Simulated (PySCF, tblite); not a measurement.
# C4H10O2SeSi2: geometry, infrared bands and NMR shifts

What infrared bands and NMR shifts should C4H10O2SeSi2 (`CO[C@@H]1[Se][SiH2]C[Si@@H]1C=O`) show?

The runs use tblite 0.8.0 and PySCF 2.14.0, with density-fitted response routines of our own; the level of theory stands in each step. All values are computed, except where a source is named. Atoms count from 0, in the outputs and in this text.

## Step 1: Starting geometry

19 atoms, charge 0, multiplicity 1; geometry from: force field or distance geometry start.

Bonds of the start (Å): C0–O1 1.42, O1–C2 1.40, C2–Se3 1.95, Se3–Si4 2.28, Si4–C5 1.87, C5–Si6 1.86, Si6–C7 1.85, C7–O8 1.23, Si6–C2 1.87, C0–H9 1.12, C0–H10 1.11, C0–H11 1.10, C2–H12 1.11, Si4–H13 1.46, Si4–H14 1.48, C5–H15 1.10, C5–H16 1.10, Si6–H17 1.47, C7–H18 1.08.

## Step 2: Geometry optimisation with GFN2-xTB

What the job is given:

```
{"job": {"kind": "relax", "xc": "GFN2-xTB", "basis": "xTB"}, "charge": 0, "multiplicity": 1}
C      3.133400    -0.056100    -0.392000
O      1.898100    -0.701200    -0.135700
C      0.837400     0.195800    -0.269100
Se     0.518500     1.174900     1.391700
Si    -1.644200     1.628900     0.824000
C     -2.116900     0.454700    -0.551200
Si    -0.716500    -0.762500    -0.685500
C     -0.951200    -2.117100     0.548800
O     -1.929600    -2.850200     0.469000
H      3.260300     0.836000     0.265700
H      3.190600     0.234700    -1.464500
H      3.951300    -0.760900    -0.177900
H      0.972400     0.928700    -1.093800
H     -2.514400     1.419400     1.976000
H     -1.755300     3.025200     0.340200
H     -2.204500     1.017700    -1.488800
H     -3.065000    -0.056900    -0.312700
H     -0.643500    -1.330900    -2.038800
H     -0.230800    -2.271000     1.340200
```

Launch:

```
OMP_NUM_THREADS=1 python probes_run.py task.json out
```

One launch serves the whole session: the jobs run in the order shown.

Log:

```text
step      E/eV     max force
  0    -772.15485    2.287
  1    -772.25670    2.566
  2    -772.33700    0.718
  3    -772.37366    0.590
  4    -772.42027    0.445
  5    -772.43693    0.312
  6    -772.44890    0.262
  7    -772.45521    0.211
  8    -772.46073    0.159
  9    -772.46386    0.114
 10    -772.46590    0.098
 11    -772.46776    0.094
 12    -772.46997    0.120
 13    -772.47209    0.107
 14    -772.47376    0.089
 15    -772.47517    0.090
 16    -772.47666    0.100
 17    -772.47821    0.108
 18    -772.47955    0.083
 19    -772.48059    0.073
 20    -772.48153    0.079
 21    -772.48266    0.095
 22    -772.48407    0.085
 23    -772.48574    0.099
 24    -772.48765    0.107
 25    -772.48978    0.151
 26    -772.49189    0.146
 27    -772.49395    0.097
 28    -772.49616    0.115
 29    -772.49848    0.116
 30    -772.50054    0.107
 31    -772.50223    0.096
 32    -772.50387    0.084
 33    -772.50533    0.095
 34    -772.50626    0.082
 35    -772.50695    0.062
 36    -772.50780    0.073
 37    -772.50894    0.096
 38    -772.51036    0.116
 39    -772.51172    0.092
 40    -772.51270    0.091
 41    -772.51353    0.081
 42    -772.51422    0.062
 43    -772.51480    0.059
 44    -772.51524    0.046
 45    -772.51566    0.044
 46    -772.51614    0.053
 47    -772.51668    0.069
 48    -772.51719    0.056
 49    -772.51760    0.044
 50    -772.51791    0.044
 51    -772.51821    0.047
 52    -772.51854    0.058
 53    -772.51886    0.048
 54    -772.51914    0.045
 55    -772.51937    0.043
 56    -772.51959    0.040
 57    -772.51986    0.044
 58    -772.52018    0.056
 59    -772.52059    0.061
 60    -772.52109    0.051
 61    -772.52161    0.056
 62    -772.52203    0.044
 63    -772.52234    0.044
 64    -772.52259    0.040
 65    -772.52288    0.039
 66    -772.52325    0.045
 67    -772.52354    0.035
 68    -772.52374    0.034
 69    -772.52389    0.026
 70    -772.52404    0.031
 71    -772.52421    0.035
 72    -772.52436    0.028
 73    -772.52447    0.021
 74    -772.52457    0.023
 75    -772.52469    0.026
 76    -772.52483    0.026
 77    -772.52496    0.029
 78    -772.52508    0.029
 79    -772.52522    0.035
 80    -772.52540    0.041
 81    -772.52566    0.034
 82    -772.52585    0.031
 83    -772.52605    0.039
 84    -772.52632    0.050
 85    -772.52674    0.060
 86    -772.52715    0.142
 87    -772.52780    0.082
 88    -772.52834    0.059
 89    -772.52902    0.054
 90    -772.52928    0.042
 91    -772.52962    0.097
 92    -772.52976    0.044
 93    -772.52995    0.033
 94    -772.53027    0.100
 95    -772.53045    0.090
 96    -772.53068    0.067
 97    -772.53086    0.044
 98    -772.53112    0.033
 99    -772.53133    0.026
100    -772.53142    0.060
101    -772.53150    0.028
102    -772.53156    0.017
103    -772.53168    0.043
104    -772.53177    0.056
105    -772.53190    0.043
106    -772.53199    0.027
107    -772.53205    0.018
108    -772.53210    0.019
109    -772.53219    0.020
110    -772.53230    0.057
111    -772.53240    0.053
112    -772.53255    0.025
113    -772.53267    0.020
114    -772.53275    0.017
115    -772.53285    0.019
116    -772.53295    0.021
117    -772.53305    0.022
118    -772.53316    0.021
119    -772.53328    0.048
120    -772.53321    0.101
121    -772.53348    0.055
122    -772.53356    0.051
123    -772.53372    0.021
124    -772.53377    0.023
125    -772.53386    0.034
126    -772.53406    0.042
127    -772.53419    0.038
128    -772.53431    0.026
129    -772.53437    0.015
130    -772.53440    0.013
131    -772.53443    0.014
132    -772.53448    0.014
133    -772.53454    0.018
134    -772.53460    0.024
135    -772.53468    0.036
136    -772.53477    0.045
137    -772.53490    0.052
138    -772.53504    0.052
139    -772.53519    0.039
140    -772.53534    0.034
141    -772.53551    0.029
142    -772.53572    0.054
143    -772.53589    0.065
144    -772.53604    0.043
145    -772.53617    0.041
146    -772.53633    0.029
147    -772.53647    0.068
148    -772.53665    0.023
149    -772.53676    0.021
150    -772.53688    0.027
151    -772.53699    0.032
152    -772.53720    0.035
153    -772.53742    0.042
154    -772.53764    0.037
155    -772.53784    0.044
156    -772.53807    0.047
157    -772.53835    0.038
158    -772.53860    0.041
159    -772.53881    0.051
160    -772.53903    0.047
161    -772.53931    0.037
162    -772.53959    0.050
163    -772.53991    0.044
164    -772.54032    0.056
165    -772.54092    0.069
166    -772.54139    0.060
167    -772.54180    0.046
168    -772.54210    0.049
169    -772.54233    0.043
170    -772.54258    0.023
171    -772.54284    0.026
172    -772.54298    0.020
173    -772.54305    0.023
174    -772.54312    0.024
175    -772.54320    0.021
176    -772.54330    0.033
177    -772.54341    0.025
178    -772.54354    0.029
179    -772.54366    0.033
180    -772.54379    0.030
181    -772.54396    0.034
182    -772.54420    0.031
183    -772.54450    0.031
184    -772.54474    0.034
185    -772.54507    0.051
186    -772.54553    0.058
187    -772.54615    0.067
188    -772.54691    0.098
189    -772.54774    0.082
190    -772.54874    0.075
191    -772.54997    0.079
192    -772.55171    0.127
193    -772.55340    0.197
194    -772.55464    0.162
195    -772.55743    0.164
196    -772.55934    0.076
197    -772.56092    0.078
198    -772.56294    0.084
199    -772.56495    0.122
200    -772.56641    0.141
201    -772.56176    0.268
202    -772.57049    0.139
203    -772.57212    0.075
204    -772.57486    0.182
205    -772.57689    0.104
206    -772.57935    0.090
207    -772.58188    0.132
208    -772.58355    0.178
209    -772.58480    0.091
210    -772.58675    0.139
211    -772.58869    0.292
212    -772.59179    0.146
213    -772.59506    0.210
214    -772.59854    0.194
215    -772.59916    0.563
216    -772.60544    0.218
217    -772.60799    0.160
218    -772.61115    0.096
219    -772.61244    0.228
220    -772.61476    0.133
221    -772.61748    0.126
222    -772.62083    0.161
223    -772.62386    0.140
224    -772.62620    0.109
225    -772.62852    0.118
226    -772.63042    0.107
227    -772.63073    0.244
228    -772.63197    0.211
229    -772.63312    0.192
230    -772.63429    0.064
231    -772.63555    0.120
232    -772.63684    0.136
233    -772.63792    0.082
234    -772.63887    0.067
235    -772.63944    0.057
236    -772.63989    0.055
237    -772.64032    0.039
238    -772.64076    0.043
239    -772.64097    0.036
240    -772.64127    0.036
241    -772.64148    0.048
242    -772.64182    0.060
243    -772.64220    0.060
244    -772.64262    0.040
245    -772.64294    0.039
246    -772.64335    0.042
247    -772.64372    0.051
248    -772.64409    0.042
249    -772.64440    0.045
250    -772.64456    0.049
251    -772.64463    0.126
252    -772.64477    0.031
253    -772.64482    0.021
254    -772.64493    0.020
255    -772.64501    0.024
256    -772.64511    0.020
257    -772.64519    0.019
258    -772.64528    0.022
259    -772.64536    0.021
260    -772.64544    0.026
261    -772.64551    0.021
262    -772.64559    0.022
263    -772.64567    0.025
264    -772.64579    0.028
265    -772.64596    0.037
266    -772.64615    0.038
267    -772.64643    0.037
268    -772.64676    0.042
269    -772.64726    0.059
270    -772.64771    0.049
271    -772.64819    0.042
272    -772.64838    0.041
273    -772.64864    0.032
274    -772.64877    0.041
275    -772.64891    0.048
276    -772.64904    0.052
277    -772.64920    0.051
278    -772.64938    0.038
279    -772.64951    0.027
280    -772.64965    0.023
281    -772.64976    0.020
282    -772.64986    0.020
283    -772.64994    0.017
284    -772.65001    0.013
285    -772.65006    0.013
286    -772.65008    0.013
287    -772.65009    0.011
288    -772.65010    0.009
```

Relaxation path: (not every step is listed)

| step | energy from step 0 (eV) | largest force (eV/Å) |
| --- | --- | --- |
| 0 | 0.0000 | 2.2866 |
| 1 | -0.1019 | 2.5665 |
| 2 | -0.1821 | 0.7176 |
| 3 | -0.2188 | 0.5899 |
| 4 | -0.2654 | 0.4452 |
| 5 | -0.2821 | 0.3117 |
| 6 | -0.2940 | 0.2616 |
| 7 | -0.3004 | 0.2108 |
| 8 | -0.3059 | 0.1589 |
| 35 | -0.3521 | 0.0622 |
| 62 | -0.3672 | 0.0436 |
| 89 | -0.3742 | 0.0540 |
| 116 | -0.3781 | 0.0207 |
| 143 | -0.3810 | 0.0647 |
| 170 | -0.3877 | 0.0230 |
| 197 | -0.4061 | 0.0778 |
| 224 | -0.4714 | 0.1090 |
| 251 | -0.4898 | 0.1259 |
| 278 | -0.4945 | 0.0380 |
| 283 | -0.4951 | 0.0168 |
| 284 | -0.4952 | 0.0130 |
| 285 | -0.4952 | 0.0128 |
| 286 | -0.4952 | 0.0128 |
| 287 | -0.4952 | 0.0106 |
| 288 | -0.4952 | 0.0090 |

Distances of close pairs at the start and the end, largest changes first:

| bond | before (Å) | after (Å) | change (Å) |
| --- | --- | --- | --- |
| C2–Se3 | 1.954 | 2.026 | +0.072 |
| Si6–C7 | 1.848 | 1.916 | +0.068 |
| C2–Si6 | 1.873 | 1.918 | +0.046 |
| Si4–C5 | 1.869 | 1.914 | +0.045 |
| C5–Si6 | 1.860 | 1.901 | +0.040 |
| C7–H18 | 1.081 | 1.110 | +0.029 |
| C7–O8 | 1.225 | 1.203 | -0.022 |
| Si4–H14 | 1.482 | 1.460 | -0.022 |

The next job starts from the end point, and lists it.

## Step 3: Vibrational analysis with GFN2-xTB

What the job is given:

```
{"job": {"kind": "ir", "xc": "GFN2-xTB", "basis": "xTB"}, "charge": 0, "multiplicity": 1}
C      2.674963    -0.063295     0.555654
O      1.306082    -0.322465     0.346580
C      0.800330     0.138504    -0.854308
Se     0.567906     2.151123    -0.831219
Si    -1.306975     2.083819     0.452687
C     -1.926195     0.277687     0.315036
Si    -0.941231    -0.648559    -1.020784
C     -0.779287    -2.494310    -0.533138
O     -1.320353    -3.386707    -1.131479
H      2.868041     1.015675     0.519154
H      3.286808    -0.558715    -0.206302
H      2.924146    -0.448674     1.542148
H      1.489377    -0.037205    -1.688878
H     -0.985835     2.426323     1.839487
H     -2.255208     3.031330    -0.126767
H     -2.992898     0.263942     0.103659
H     -1.795989    -0.212744     1.279762
H     -1.450918    -0.477426    -2.382212
H     -0.172566    -2.729052     0.366532
```

Log:

```text
mode    cm-1     km/mol
  1      35.6      2.92
  2      43.0      7.36
  3      48.2      2.55
  4      88.5      1.53
  5     118.3      4.57
  6     138.7      0.39
  7     168.8      2.01
  8     176.5      7.68
  9     222.3      8.82
 10     245.4      1.99
 11     284.9      3.09
 12     351.6      3.68
 13     372.6     25.97
 14     409.8     12.46
 15     449.6     31.57
 16     529.6     12.68
 17     538.5      3.58
 18     581.5     43.08
 19     617.9     67.41
 20     641.8    135.32
 21     662.4     62.63
 22     691.6    199.84
 23     702.3    189.22
 24     752.0    146.98
 25     760.8    109.80
 26     774.7     75.60
 27     807.8    176.91
 28     967.2     75.45
 29     981.5      3.04
 30    1067.6     92.07
 31    1105.9     78.06
 32    1111.4     64.12
 33    1128.2      8.17
 34    1146.8     29.56
 35    1271.8     24.87
 36    1346.5     37.82
 37    1400.8      1.82
 38    1432.1      2.37
 39    1459.5      6.23
 40    1473.6      2.17
 41    1750.0    266.07
 42    2246.3    203.82
 43    2270.4    240.83
 44    2281.1    273.93
 45    2708.0     96.76
 46    2872.5     29.80
 47    2914.2     30.08
 48    2934.6     31.30
 49    2980.2     10.43
 50    3007.5      6.74
 51    3031.0     14.20
```

Which atoms move in the most intense modes:

| cm⁻¹ | km/mol | atoms |
| --- | --- | --- |
| 692 | 199.8 | C7 22 %, Si6 15 %, C5 14 %, H13 12 % |
| 702 | 189.2 | C5 24 %, H15 13 %, C7 13 %, Si4 12 % |
| 752 | 147.0 | C2 20 %, H13 19 %, H14 19 % |
| 808 | 176.9 | Si6 27 %, C5 22 %, C2 12 %, H18 11 % |
| 1750 | 266.1 | C7 58 %, O8 42 % |
| 2246 | 203.8 | H13 95 % |
| 2270 | 240.8 | H17 92 % |
| 2281 | 273.9 | H14 93 % |

## Step 4: Nuclear shieldings: PBE0/pcSseg-1

Same as in step 3 but for these lines:

```diff
@@ -1,2 +1,2 @@
-{"job": {"kind": "ir", "xc": "GFN2-xTB", "basis": "xTB"}, "charge": 0, "multiplicity": 1}
+{"job": {"kind": "nmr", "xc": "PBE0", "basis": "pcSseg-1"}, "charge": 0, "multiplicity": 1}
 C      2.674963    -0.063295     0.555654
```

Level: GIAO PBE0/pcSseg-1 NMR shielding, non-relativistic, gas phase.

Log:

```text
coarse grid: 75960 points
cycle   1  E = -3288.0829354496  dE =  6.700e-02  |g| = 1.094e+00  |ddm| = 4.193e+00
cycle   2  E = -3287.6618008974  dE =  4.211e-01  |g| = 1.747e+00  |ddm| = 1.999e+00
cycle   3  E = -3288.2257334839  dE = -5.639e-01  |g| = 3.549e-01  |ddm| = 1.610e+00
cycle   4  E = -3288.2460636215  dE = -2.033e-02  |g| = 1.296e-01  |ddm| = 2.801e-01
cycle   5  E = -3288.2489476449  dE = -2.884e-03  |g| = 4.148e-02  |ddm| = 1.313e-01
cycle   6  E = -3288.2492815393  dE = -3.339e-04  |g| = 1.044e-02  |ddm| = 4.708e-02
cycle   7  E = -3288.2493063847  dE = -2.485e-05  |g| = 3.243e-03  |ddm| = 1.159e-02
cycle   8  E = -3288.2493083701  dE = -1.985e-06  |g| = 8.647e-04  |ddm| = 3.295e-03
final grid: 157896 points
cycle   9  E = -3288.2493687071  dE =  2.663e-07  |g| = 1.481e-03  |ddm| = 2.929e-03
cycle  10  E = -3288.2493673926  dE =  1.315e-06  |g| = 2.885e-03  |ddm| = 3.542e-03
cycle  11  E = -3288.2493692151  dE = -1.823e-06  |g| = 2.705e-04  |ddm| = 2.234e-03
cycle  12  E = -3288.2493692326  dE = -1.744e-08  |g| = 3.041e-05  |ddm| = 2.686e-04
cycle  13  E = -3288.2493692328  dE = -2.092e-10  |g| = 7.709e-06  |ddm| = 3.112e-05
converged SCF energy = -3288.2493692328

GIAO shielding tensors (ppm)
atom      isotropic    diamagn.    paramagn.     s11        s22        s33       span
  0 C      127.995     244.718    -116.723     89.530    110.428    184.026     94.497
  1 O      278.819     402.720    -123.902    214.130    291.520    330.808    116.678
  2 C       90.131     253.055    -162.924     46.903     95.148    128.342     81.439
  3 Se    1832.023    3002.784   -1170.761   1259.564   1739.006   2497.500   1237.936
  4 Si     364.106     879.096    -514.990    293.142    376.226    422.951    129.808
  5 C      193.766     258.893     -65.127    169.574    200.127    211.598     42.024
  6 Si     378.237     880.787    -502.551    320.810    385.866    428.034    107.224
  7 C      -59.398     254.976    -314.374   -180.418    -88.210     90.436    270.854
  8 O     -614.364     395.366   -1009.730  -1705.652   -554.202    416.762   2122.413
  9 H       27.399      30.177      -2.778     22.481     27.087     32.629     10.148
 10 H       28.750      29.190      -0.440     24.615     25.753     35.881     11.266
 11 H       28.008      29.481      -1.473     23.494     25.441     35.091     11.597
 12 H       26.425      32.713      -6.288     21.265     25.924     32.085     10.820
 13 H       26.477      28.369      -1.892     21.803     24.182     33.447     11.644
 14 H       26.418      27.819      -1.401     21.992     23.951     33.311     11.318
 15 H       31.159      29.098       2.061     25.075     27.331     41.072     15.998
 16 H       30.737      33.080      -2.343     26.139     26.969     39.102     12.963
 17 H       27.719      28.996      -1.277     23.746     24.864     34.549     10.803
 18 H       19.427      30.481     -11.054     12.790     19.777     25.715     12.925
```

Wall time 3.1 min (1 thread of Intel Xeon at 2.50GHz, shared host); peak memory 1.1 GiB.

The references, computed at this level on geometries of the same kind, shield at (ppm): 1H TMS 31.72, 13C TMS 186.9, 29Si TMS 349.2, 17O H2O 336.1, 77Se Me2Se 1758. Their shielding less the atom's gives the shift. The references are single molecules in the gas phase, so shifts against H2O, NH3, PH3, H3PO4 or CFCl3 are not on the usual liquid scales and can be off by tens of ppm. Atoms listed in one row are averaged.

| atoms | environment | σ (ppm) | δ (ppm) |
| --- | --- | --- | --- |
| C7 | carbonyl carbon | -59.4 | 246.3 |
| C2 | sp3 CH bonded to O and Se and Si | 90.1 | 96.8 |
| C0 | methyl carbon bonded to O | 128.0 | 58.9 |
| C5 | sp3 CH2 bonded to 2 Si | 193.8 | -6.8 |
| H18 | hydrogen on a carbonyl carbon | 19.43 | 12.29 |
| H14 | hydrogen on a silicon bonded to C, Se, in a 5-membered ring | 26.42 | 5.30 |
| H12 | hydrogen on an sp3 CH bonded to O and Se and Si | 26.42 | 5.29 |
| H13 | hydrogen on a silicon bonded to C, Se, in a 5-membered ring | 26.48 | 5.24 |
| H17 | hydrogen on a silicon bonded to 3 C, in a 5-membered ring | 27.72 | 4.00 |
| H9, H10, H11 | hydrogen on a methyl carbon bonded to O | 28.05 | 3.66 |
| H16 | hydrogen on an sp3 CH2 bonded to 2 Si | 30.74 | 0.98 |
| H15 | hydrogen on an sp3 CH2 bonded to 2 Si | 31.16 | 0.56 |
| O8 | carbonyl oxygen | -614.4 | 950.4 |
| O1 | ether oxygen | 278.8 | 57.3 |
| Se3 | selenium bonded to C, Si, in a 5-membered ring | 1832 | -74 |
| Si4 | silicon bonded to C, Se, 2 H, in a 5-membered ring | 364.1 | -14.9 |
| Si6 | silicon bonded to 3 C, H, in a 5-membered ring | 378.2 | -29.1 |

The run also stored atomic charges by several schemes (e):

| atoms | Mulliken | IAO | Hirshfeld | ESP fit |
| --- | --- | --- | --- | --- |
| C0 | -0.02 | -0.21 | -0.04 | -0.15 |
| O1 | -0.49 | -0.37 | -0.12 | -0.11 |
| C2 | -0.30 | -0.27 | -0.05 | -0.47 |
| Se3 | -0.36 | -0.17 | -0.07 | -0.21 |
| Si4 | 0.70 | 0.64 | 0.30 | 0.50 |
| C5 | -0.89 | -0.82 | -0.24 | -0.61 |
| Si6 | 0.91 | 0.87 | 0.35 | 0.35 |
| C7 | -0.03 | 0.01 | 0.04 | 0.44 |
| O8 | -0.33 | -0.36 | -0.21 | -0.45 |

Mayer bond orders: C0–O1 0.91, O1–C2 0.91, C2–Se3 0.99, Se3–Si4 0.93, Si4–C5 0.89, C5–Si6 0.91, Si6–C7 0.86, C7–O8 1.94, Si6–C2 0.76.

Ring of atoms C2, Se3, Si4, C5, Si6: NICS(0) -5.0, NICS(1) -3.4, NICS(1)zz -1.4 ppm (means of both faces).

## Step 5: Summary of results

| quantity | value |
| --- | --- |
| strongest single infrared mode (GFN2-xTB) | 2281 cm⁻¹, 274 km/mol |
| zero-point energy (GFN2-xTB) | 80.2 kcal/mol |
| 13C shifts against TMS (PBE0/pcSseg-1) | 246.3, 96.8, 58.9, -6.8 ppm |
| 1H shifts against TMS (PBE0/pcSseg-1, means over atoms taken as alike) | 12.29, 5.30, 5.29, 5.24, 4.00, 3.66, 0.98, 0.56 ppm |
| 17O shifts against H2O (PBE0/pcSseg-1) | 950.4, 57.3 ppm |
| 77Se shifts against Me2Se (PBE0/pcSseg-1) | -74 ppm |
| 29Si shifts against TMS (PBE0/pcSseg-1) | -14.9, -29.1 ppm |

Over 288 steps the energy fell by 0.495 eV; of the close pairs, C2–Se3 changed most, 1.954 to 2.026 Å. All 51 modes are real, so the xTB geometry is a minimum. The strongest single mode, at 2281 cm⁻¹, moves mainly H14. GFN2-xTB is a fitted tight-binding method: band positions and strengths are rough. Its intensities can rank the bands wrongly. At PBE0/pcSseg-1: The largest span, 2122 ppm, is at O8, where the paramagnetic term is -1010 ppm. Spin-orbit coupling is left out, which matters for shieldings and couplings at and beside the heavy atoms.
